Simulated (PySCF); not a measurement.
# C3H7BN2: runs on many settings, part 2 of 2

PySCF 2.14.0. Atoms count from 0. The steps go on from the part before.

### Step 5. Excited states and response: PBE0/def2-SVP

Job settings and geometry (Å):

```
{"job": {"kind": "uv", "xc": "PBE0", "basis": "def2-SVP", "nstates": 3, "ntriplets": 2, "tda": true}, "charge": 0, "multiplicity": 1}
C      2.854019     0.399691    -0.346126
C      1.419679     0.199369    -0.283041
C      0.227603     0.035246    -0.234450
B     -1.283154    -0.177374    -0.165737
N     -2.151236     0.920567    -0.306529
N     -1.792187    -1.472248     0.041131
H      3.203056     0.277312    -1.372055
H      3.364853    -0.326966     0.286560
H      3.110165     1.404005    -0.006892
H     -3.151956     0.843431    -0.270530
H     -1.826580     1.857910    -0.453857
H     -1.205725    -2.280142     0.136086
H     -2.772926    -1.680314     0.096463
```

Level: TDA PBE0/def2-SVP, vertical, gas phase, core orbitals frozen in the response.

The program printed:

```text
coarse grid: 10808 points
cycle   1  E = -252.3315462474  dE =  6.949e-01  |g| = 5.682e-01  |ddm| = 3.946e+00
cycle   2  E = -252.2931699544  dE =  3.838e-02  |g| = 6.975e-01  |ddm| = 1.158e+00
cycle   3  E = -252.4020894089  dE = -1.089e-01  |g| = 2.000e-01  |ddm| = 7.111e-01
cycle   4  E = -252.4123280485  dE = -1.024e-02  |g| = 3.857e-02  |ddm| = 1.937e-01
cycle   5  E = -252.4126252216  dE = -2.972e-04  |g| = 1.457e-02  |ddm| = 3.806e-02
cycle   6  E = -252.4126791618  dE = -5.394e-05  |g| = 1.410e-03  |ddm| = 1.532e-02
cycle   7  E = -252.4126796922  dE = -5.305e-07  |g| = 3.046e-04  |ddm| = 2.025e-03
final grid: 104424 points
cycle   8  E = -252.4405959016  dE = -2.044e-05  |g| = 8.134e-03  |ddm| = 3.115e-02
cycle   9  E = -252.4405914608  dE =  4.441e-06  |g| = 9.522e-03  |ddm| = 1.337e-02
cycle  10  E = -252.4406110229  dE = -1.956e-05  |g| = 7.939e-04  |ddm| = 6.966e-03
cycle  11  E = -252.4406111891  dE = -1.662e-07  |g| = 2.057e-04  |ddm| = 9.049e-04
cycle  12  E = -252.4406111943  dE = -5.225e-09  |g| = 1.456e-04  |ddm| = 2.778e-04
cycle  13  E = -252.4406111997  dE = -5.453e-09  |g| = 1.195e-05  |ddm| = 1.261e-04
cycle  14  E = -252.4406111998  dE = -3.536e-11  |g| = 4.749e-06  |ddm| = 1.824e-05
converged SCF energy = -252.4406111998

Static polarisability (au): isotropic 55.741, principal 33.519 48.790 84.915

Singlet excitations
state   eV       nm        f      main configurations
  1   6.0078    206.4   0.00030   H-2->L 0.97
  2   6.4711    191.6   0.05778   H-1->L 0.63, H-2->L+1 0.34
  3   6.7724    183.1   0.00066   H-1->L+1 0.92

Triplet excitations (Tamm-Dancoff, eV): 4.9620 5.4633
```

Run time: 4.5 s. Hardware: 1 thread of AMD EPYC 9R14, shared host; peak memory 0.58 GiB.

Key values: HOMO -6.55 eV, LUMO 0.91 eV; lowest singlet 6.01 eV.

### Step 6. Spin-spin couplings: B97-2/IGLO-II

Same as in step 5 but for these lines:

```diff
@@ -1,2 +1,2 @@
-{"job": {"kind": "uv", "xc": "PBE0", "basis": "def2-SVP", "nstates": 3, "ntriplets": 2, "tda": true}, "charge": 0, "multiplicity": 1}
+{"job": {"kind": "j", "xc": "B97-2", "basis": "IGLO-II"}, "charge": 0, "multiplicity": 1}
 C      2.854019     0.399691    -0.346126
```

Level: B97-2/IGLO-II indirect spin-spin coupling, non-relativistic, gas phase.

The program printed:

```text
coarse grid: 10808 points
cycle   1  E = -252.8425753687  dE =  7.062e-01  |g| = 6.209e-01  |ddm| = 2.909e+00
cycle   2  E = -252.7861127227  dE =  5.646e-02  |g| = 7.963e-01  |ddm| = 9.273e-01
cycle   3  E = -252.9227364969  dE = -1.366e-01  |g| = 2.115e-01  |ddm| = 5.765e-01
cycle   4  E = -252.9335905153  dE = -1.085e-02  |g| = 5.648e-02  |ddm| = 1.509e-01
cycle   5  E = -252.9342463679  dE = -6.559e-04  |g| = 1.839e-02  |ddm| = 3.738e-02
cycle   6  E = -252.9343259208  dE = -7.955e-05  |g| = 1.814e-03  |ddm| = 1.233e-02
cycle   7  E = -252.9343267233  dE = -8.025e-07  |g| = 4.371e-04  |ddm| = 1.733e-03
final grid: 104424 points
cycle   8  E = -252.9120058462  dE = -8.719e-05  |g| = 2.391e-03  |ddm| = 2.169e-02
cycle   9  E = -252.9120060887  dE = -2.425e-07  |g| = 1.655e-03  |ddm| = 2.672e-03
cycle  10  E = -252.9120065546  dE = -4.659e-07  |g| = 9.170e-04  |ddm| = 1.656e-03
cycle  11  E = -252.9120067071  dE = -1.524e-07  |g| = 4.788e-04  |ddm| = 7.430e-04
cycle  12  E = -252.9120067629  dE = -5.585e-08  |g| = 4.966e-05  |ddm| = 2.935e-04
cycle  13  E = -252.9120067635  dE = -5.788e-10  |g| = 1.541e-05  |ddm| = 4.107e-05
converged SCF energy = -252.9120067635

Indirect spin-spin couplings (Hz)
  i      j    bonds     total        FC       PSO       DSO        SD
  0 C    1 C    1     70.565    72.010    -1.613     0.168         -
  0 C    2 C    2     10.617    11.002    -0.241    -0.144         -
  0 C    3 B    3      1.791     1.705     0.108    -0.062     0.039
  0 C    4 N    4      0.288     0.283    -0.010     0.016    -0.001
  0 C    5 N    4      0.295     0.290    -0.010     0.016    -0.001
  0 C    6 H    1    118.501   116.936     0.978     0.587         -
  0 C    7 H    1    118.979   117.422     0.970     0.586         -
  0 C    8 H    1    119.003   117.447     0.970     0.586         -
  1 C    2 C    1    163.497   158.201     5.171     0.125         -
  1 C    3 B    2     22.562    21.280     1.093    -0.109     0.298
  1 C    4 N    3     -1.340    -1.345     0.081     0.023    -0.098
  1 C    5 N    3     -1.324    -1.335     0.087     0.023    -0.099
  1 C    6 H    2    -11.974   -11.860     0.082    -0.196         -
  1 C    7 H    2    -11.769   -11.628     0.058    -0.200         -
  1 C    8 H    2    -11.764   -11.622     0.058    -0.200         -
  1 C    9 H    4      1.206     1.193     0.421    -0.408         -
  1 C   12 H    4      1.188     1.178     0.419    -0.409         -
  2 C    3 B    1    119.652   120.346    -1.319     0.324     0.300
  2 C    4 N    2     -4.704    -4.693    -0.041    -0.007     0.037
  2 C    5 N    2     -4.681    -4.669    -0.043    -0.007     0.038
  2 C    6 H    3      4.518     4.295     0.637    -0.414         -
  2 C    7 H    3      4.737     4.506     0.648    -0.417         -
  2 C    8 H    3      4.725     4.496     0.644    -0.415         -
  2 C    9 H    3      8.844     8.851     0.482    -0.490         -
  2 C   10 H    3      3.209     3.127    -0.012     0.093         -
  2 C   11 H    3      3.229     3.145    -0.012     0.096         -
  2 C   12 H    3      8.823     8.830     0.484    -0.491         -
  3 B    4 N    1    -40.905   -42.727     2.094    -0.107    -0.166
  3 B    5 N    1    -40.809   -42.632     2.096    -0.107    -0.166
  3 B    6 H    4     -1.516    -1.505     0.177    -0.201     0.013
  3 B    7 H    4     -1.660    -1.654     0.184    -0.204     0.014
  3 B    8 H    4     -1.673    -1.668     0.185    -0.204     0.014
  3 B    9 H    2      1.083     2.017    -0.003    -0.812    -0.120
  3 B   10 H    2      1.549     2.428     0.006    -0.783    -0.102
  3 B   11 H    2      1.551     2.431     0.004    -0.782    -0.102
  3 B   12 H    2      1.078     2.012    -0.001    -0.814    -0.119
  4 N    5 N    2      1.841     1.760    -0.115    -0.004     0.200
  4 N    6 H    5     -0.197    -0.213    -0.042     0.056     0.003
  4 N    7 H    5     -0.735    -0.748    -0.062     0.072     0.003
  4 N    8 H    5     -0.852    -0.876    -0.022     0.038     0.008
  4 N    9 H    1    -75.235   -71.748    -2.752    -0.283    -0.452
  4 N   10 H    1    -79.648   -76.410    -2.516    -0.278    -0.444
  4 N   11 H    3     -4.260    -4.334    -0.178     0.251     0.001
  4 N   12 H    3     -1.262    -1.470     0.112     0.033     0.064
  5 N    6 H    5     -0.201    -0.218    -0.041     0.055     0.003
  5 N    7 H    5     -0.834    -0.858    -0.022     0.038     0.008
  5 N    8 H    5     -0.778    -0.791    -0.063     0.073     0.003
  5 N    9 H    3     -1.268    -1.477     0.112     0.032     0.064
  5 N   10 H    3     -4.266    -4.340    -0.178     0.251     0.001
  5 N   11 H    1    -79.631   -76.394    -2.515    -0.278    -0.444
  5 N   12 H    1    -75.166   -71.677    -2.753    -0.283    -0.453
  6 H    7 H    2    -14.982   -14.919     2.800    -2.862         -
  6 H    8 H    2    -14.969   -14.907     2.798    -2.860         -
  6 H    9 H    6     -0.297    -0.192     0.769    -0.874         -
  6 H   10 H    6     -0.264    -0.184     0.239    -0.319         -
  6 H   11 H    6     -0.263    -0.185     0.216    -0.294         -
  6 H   12 H    6     -0.295    -0.190     0.768    -0.873         -
  7 H    8 H    2    -14.385   -14.321     2.808    -2.873         -
  7 H    9 H    6      0.158     0.266     0.820    -0.928         -
  7 H   10 H    6     -0.182    -0.085     0.533    -0.631         -
  7 H   12 H    6      0.245     0.346     0.723    -0.823         -
  8 H    9 H    6      0.262     0.362     0.722    -0.822         -
  8 H   11 H    6     -0.176    -0.078     0.541    -0.639         -
  8 H   12 H    6      0.195     0.303     0.824    -0.932         -
  9 H   10 H    2     -4.377    -5.060     6.121    -5.438         -
 10 H   11 H    4      2.364     2.567     2.249    -2.452         -
 11 H   12 H    2     -4.404    -5.087     6.118    -5.435         -
```

It took 13 s on 1 thread of AMD EPYC 9R14, shared host; peak memory 0.74 GiB.

A choice of the couplings up to four bonds, sorted by the number of bonds, with means over like pairs; isotopes 11B, 13C, 1H, 15N:

```csv
pair,bonds,J (Hz),Fermi contact (Hz)
C1–C2,1,163.5,158.2
C2–B3,1,119.7,120.3
C0–H6,1,118.8,117.3
N4–H9,1,-77.4,-74.1
C0–C1,1,70.6,72.0
B3–N4,1,-40.9,-42.7
C1–B3,2,22.6,21.3
H6–H7,2,-14.8,-14.7
C1–H6,2,-11.8,-11.7
C0–C2,2,10.6,11.0
C2–N4,2,-4.7,-4.7
H9–H10,2,-4.4,-5.1
N4–N5,2,1.8,1.8
B3–H9,2,1.3,2.2
C2–H9,3,6.0,6.0
C2–H6,3,4.7,4.4
N4–H11,3,-2.8,-2.9
C0–B3,3,1.8,1.7
C1–N4,3,-1.3,-1.3
B3–H6,4,-1.6,-1.6
```

Means hide unlike values in this fixed geometry: C2–H9 from 3.2 to 8.8 Hz. They hold only if the pairs exchange fast.

The spin-dipole term was solved for some atoms only; pairs without it lack that part.

Quadrupole couplings from the field gradients of the same density:

```csv
atom,isotope,eQq/h (MHz),η
N4,14N,-4.081,0.44
N5,14N,-4.077,0.44
B3,11B,2.765,0.07
```

### Step 7. Side by side: NMR shifts

Shifts (ppm), means over like atoms, with basis size and wall time:

```csv
run,C1,C2,C0,H9,H6,N4,functions,time
PBE0/pcSseg-1,102.8,89.3,5.9,2.22,2.01,68.2,137,8.3 s
HF/IGLO-II,104.1,85.8,4.5,1.97,1.92,51.0,174,4.3 s
```

### Step 8. Run by run: electronic excitations

Excitations and ground-state properties, with basis size and wall time:

```csv
run,lowest singlet (eV),brightest (eV),f,gap (eV),α (Å³),μ (D),functions,time
PBE0/def2-SVPD,5.89,6.33,0.077,7.29,10.09,0.37,176,11 s
PBE0/def2-SVP,6.01,6.47,0.058,7.46,8.26,0.65,119,4.5 s
```

### Step 9. Results

What follows sums up all 2 parts.

| quantity | value |
| --- | --- |
| ¹³C shifts against TMS (PBE0/pcSseg-1) | 102.8, 89.3, 5.9 ppm |
| ¹H shifts against TMS (PBE0/pcSseg-1, means over atoms taken as alike) | 2.22, 2.01 ppm |
| ¹¹B shifts against BF3·OEt2 (PBE0/pcSseg-1) | 17.6 ppm |
| ¹⁵N shifts against NH3 (PBE0/pcSseg-1, means over atoms taken as alike) | 68.2 ppm |
| lowest singlet (PBE0/def2-SVPD) | 5.89 eV (211 nm), f = 0.000 |
| brightest single state of those computed | state 3, 6.33 eV, f = 0.077 |
| lowest triplet | 4.92 eV |
| largest coupling of the table (B97-2/IGLO-II) | ¹J(C,C) C1–C2, 163.5 Hz |
| range of the shift of N4 (with its like atoms) | 51.0 to 68.2 ppm |
| range of the lowest singlet | 5.89 to 6.01 eV |

What this shows: Single values in the summary come from the first sound run of each kind (PBE0/pcSseg-1; PBE0/def2-SVPD; B97-2/IGLO-II), which need not be the best level. The first singlet state (HOMO−2→LUMO+1 0.97) lies at 5.89 eV and is dark; of the 6 states computed, the strongest absorption comes from state 3 at 6.33 eV (the last state computed absorbs too, and its partners may lie past the list). The lowest triplet lies 0.97 eV below the lowest singlet (triplets in Tamm-Dancoff, singlets in full TDDFT). In the run at B97-2/IGLO-II, the largest coupling of the table is C1–C2, 163.5 Hz, of which the Fermi-contact term gives 158.2 Hz. Among the atoms with a shift in every run: In ppm, N4 (with its like atoms) moves most: its shift spreads over 17.2 ppm, from 51.0 (HF/IGLO-II) to 68.2 (PBE0/pcSseg-1). The lowest singlet runs from 5.89 eV (PBE0/def2-SVPD) to 6.01 eV (PBE0/def2-SVP), while the orbital gap spans 7.29 to 7.46 eV. Some runs use the Tamm-Dancoff approximation and others full TDDFT, which shifts states apart from functional and basis. The lowest state need not be the same one in every run. The runs solved for a few states only, so the brightest column depends on that window.
